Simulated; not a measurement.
Working through a comparison of dispersion corrections of CH₇AlClNSi, SMILES [NH2][AlH][CH2][SiH2]Cl

With the program, Python API.

Notebook, run cell by cell (the value of a cell's last expression is shown):

```python
from dataclasses import dataclass

import dft as az
```

```python
@dataclass(frozen=True)
class Settings:
    basis_set: str = "def2-SVP"


opts = Settings()
```

```python
GEOMETRY = """
N    -2.08670    0.54510    0.60510
Al   -1.32110   -0.81940   -0.41100
C     0.63510   -0.91040   -0.61000
Si    1.56470    0.52260    0.28870
Cl    1.06300    2.30710   -0.70280
H    -1.83410    1.50620    0.15740
H    -1.69510    0.56120    1.55580
H    -2.18880   -1.92210   -1.09490
H     0.94380   -0.86300   -1.62900
H     1.02410   -1.86600   -0.13400
H     1.00710    0.57310    1.70440
H     2.96500    0.31040    0.30420
"""
```

```python
ch7alclnsi = az.Crystal.molecule()
for line in GEOMETRY.strip().splitlines():
    symbol, *xyz = line.split()
    ch7alclnsi = ch7alclnsi.atom(symbol, [float(v) for v in xyz])
```

```python
model = ch7alclnsi.calculation().basis(gaussian=opts.basis_set)
for name in ["pbe0", "b3lyp"]:
    for correction in ("d3bj", "d4"):
        report = model.functional(name, dispersion=correction).run(threads=1).report
        print(f"{name:8s} {correction:5s} total {report['free_energy_ev']:.5f} eV, of which dispersion {1000 * report['dispersion']['energy']['ev']:.2f} meV")
```

    pbe0     d3bj  total -29616.28591 eV, of which dispersion -284.33 meV
    pbe0     d4    total -29616.26689 eV, of which dispersion -265.32 meV
    b3lyp    d3bj  total -29631.81105 eV, of which dispersion -568.16 meV
    b3lyp    d4    total -29631.73935 eV, of which dispersion -496.46 meV

Total energies depend on the basis set; only differences at equal settings carry meaning. The geometry is a force-field or estimated start, not a minimum of this method, and the basis set is short of its limit. D4 holds the three-body term, and d3bj doesn't. b3lyp holds the VWN-RPA fit, as in Gaussian; the form of ORCA and Turbomole is b3lyp5. Run time: 18 s on 1 thread of Arm Neoverse V2 (shared host), peak memory 0.32 GiB.
